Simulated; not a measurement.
# LaTa3O: a trial structure relaxed, part 3 of 3

Aim: relax a trial structure of LaTa3O and see where it ends.

DFT PBE, scalar-relativistic, plane waves, PAW. The steps go on from the part before.

**5. Spin check on a coarse mesh**

Contents of input.yaml:

```yaml
crystal:
  lattice:
    - [5.210031557, 0.0, 0.0]
    - [-2.6050157785, 4.5120196829, 0.0]
    - [0.0, 0.0, 4.9635741681]
  atoms:
    - { symbol: La, position: [0.0, 0.0, 0.5] }
    - { symbol: Ta, position: [0.5, 0.0, 0.0], spin: 1.0 }
    - { symbol: Ta, position: [0.0, 0.5, 0.0], spin: 1.0 }
    - { symbol: Ta, position: [0.5, 0.5, 0.0], spin: 1.0 }
    - { symbol: O, position: [0.0, 0.0, 0.0] }
basis:
  ecutwfc: 420
kpoints:
  mp_grid: { grid: [6, 6, 4] }
hamiltonian:
  xc: pbe
scf:
  occupations: { method: gaussian, width: 0.1 }
  lower_state_search: "off"
output:
  forces: true
  stress: true
  eigenvalues: true
  populations: true
magnetization:
  spin_polarized: true
```

Command:

```console
dft run input.yaml --threads 1 --pin off --max-ram 2560MiB --backend cpu --events-out ev --progress --plain --runs-dir out
```

What it wrote, cut to the lines that bear on the results:

```text
[...]
SCF converged after 15 iterations
Magnetization: -0.0000 μB (28.0000 up, 28.0000 down)
Absolute magnetization: 0.0000 μB (∫|ρ↑−ρ↓|, with the PAW one-centre terms)
Spin contamination: 0.0000 ħ² per cell (⟨S²⟩ above its minimum at these occupations)
[...]
        0.000000       0.040594       0.000000
        0.000000       0.000000      -0.002353
  P = ⅓ Tr σ = 0.0263 GPa (0.263 kbar)
--- Band table (eV; the first three rows and the last of 42) ---
[...]
--- Löwdin populations: 5 sites ---
  site symbol       q [e]    m [muB]
     0     La     10.8327    -0.0000
     1     Ta     12.7969    -0.0000
     2     Ta     12.7969    -0.0000
     3     Ta     12.7969    -0.0000
     4      O      6.5531     0.0000
  spilling = 0.003992 (of n_electrons = 56.000000)
```

Run time: 23 s. Hardware: 1 thread of Arm Neoverse V2, shared host; peak memory 0.47 GiB.

Per atom:

```csv
atom,Löwdin electrons
La1,10.83
Ta2,12.80
Ta3,12.80
Ta4,12.80
O5,6.55
```

The Löwdin counts miss 0.22 of the 56 electrons, which the atomic orbitals do not span, so they are no charges.

The same cell is solved with trial moments on Ta. The largest site moment that stays is 0.00 μB and the cell's total 0.00 μB. The workflow keeps spin only above 0.25 μB on a site, so the next run goes without spin.

**6. Final relaxation**

The end of the coarse run is made exact in the group found at a tolerance of 0.06 Å and reduced to its primitive cell.

Contents of input.yaml:

```yaml
crystal:
  lattice:
    - [5.210031557, 0.0, 0.0]
    - [-2.6050157785, 4.5120196829, 0.0]
    - [0.0, 0.0, 4.9635741681]
  atoms:
    - { symbol: La, position: [0.0, 0.0, 0.5] }
    - { symbol: Ta, position: [0.5, 0.0, 0.0] }
    - { symbol: Ta, position: [0.0, 0.5, 0.0] }
    - { symbol: Ta, position: [0.5, 0.5, 0.0] }
    - { symbol: O, position: [0.0, 0.0, 0.0] }
basis:
  ecutwfc: 420
kpoints:
  mp_grid: { grid: [12, 12, 8] }
hamiltonian:
  xc: pbe
scf:
  occupations: { method: gaussian, width: 0.1 }
output:
  forces: true
  stress: true
  eigenvalues: true
relax:
  adjacent_minimum: "off"
  f_tol: 0.01
  max_steps: 80
  cell: { stress_tol: 0.05 }
```

Command:

```console
dft run input.yaml --threads 1 --pin off --max-ram 2560MiB --backend cpu --events-out ev --progress --plain --runs-dir out
```

What it wrote, cut to the lines that bear on the results:

```text
Warning: RAYON_NUM_THREADS=1 ignored (pool sized by the plan → 1); use --threads N
[...]
Pseudopotentials: kind: paw
Pseudopotential: La, paw, valence charge 11, recommended cutoff 420 eV (normal), La.paw
Pseudopotential: Ta, paw, valence charge 13, recommended cutoff 420 eV (normal), Ta.paw
Pseudopotential: O, paw, valence charge 6, recommended cutoff 420 eV (normal), O.paw
Functional definition: PBE
[...]
Crystal: 5 atoms, lattice volume = 116.683 Å³
[...]
  cell:  # Å, volume = 116.7948 Å³
    - [5.222004345908689, 0.0, 0.0]
    - [-2.6110021729543447, 4.522388422229666, 0.0]
    - [0.0, 0.0, 4.945595223497477]
  atoms:
    - { symbol: La, position: [-1.4149846581886556e-35, -9.970816387452453e-36, 0.5] }
    - { symbol: Ta, position: [0.49999999999999994, 2.559954307726087e-35, 0.0] }
    - { symbol: Ta, position: [2.7755575615628914e-17, 0.5, 0.0] }
    - { symbol: Ta, position: [0.5, 0.5, 0.0] }
    - { symbol: O, position: [-8.08514470736869e-36, -9.970816387452453e-36, 0.0] }
```

It took 2.3 min on 1 thread of Arm Neoverse V2, shared host; peak memory 0.58 GiB.

Relaxation path:

```csv
step,E - E(step 1) (eV/cell),largest force component (eV/Å),pressure (GPa),volume (Å³)
1,0.0000,0.0000,0.21,116.68
2,-0.0009,0.0000,-0.09,116.90
3,-0.0011,0.0000,0.08,116.68
4,-0.0010,0.0000,0.00,116.79
5,-0.0011,0.0000,0.00,116.79
```

Step 1 is the start. Step 5 repeats the geometry before it on a plane-wave basis chosen anew for that cell, so its energy need not be comparable with the rows above. Step 3 was tried and not accepted.

|  | before | after | change |
| --- | --- | --- | --- |
| a (Å) | 5.210 | 5.222 | +0.2 % |
| b (Å) | 5.210 | 5.222 | +0.2 % |
| c (Å) | 4.964 | 4.946 | -0.4 % |
| volume (Å³/atom) | 23.34 | 23.36 | +0.1 % |
| shortest distance (Å) | 2.482 | 2.473 | -0.4 % |
| space group (0.01 Å) | P6/mmm | P6/mmm | same |

The run keeps the 24 symmetry operations of the start, so it could not have lowered the symmetry.

**7. What came out**

What follows sums up all 3 parts. Changes of volume or cell count from the first structure of part 1.

| quantity | value |
| --- | --- |
| symmetry at the end (tolerance 0.05 Å) | space group P6/mmm (No. 191) |
| conventional cell | a = 5.222 Å, b = 5.222 Å, c = 4.946 Å, α = 90.00°, β = 90.00°, γ = 120.00° |
| volume | 23.36 Å³/atom |
| energy over the elements (uncorrected; H, N, O, F and Cl as molecules) | +0.48 eV/atom |
| gap on the mesh | none (metal) |

**Reading.** The space group P6/mmm (No. 191) is kept, and the volume per atom grows by 5.3 % from the first guess. The formation energy is positive, so the separate elements lie lower. No finished test with a distortion of lower symmetry is shown, so the end may be a saddle point. The runs treat La, Ta without spin-orbit coupling. Other magnetic orders were not searched.
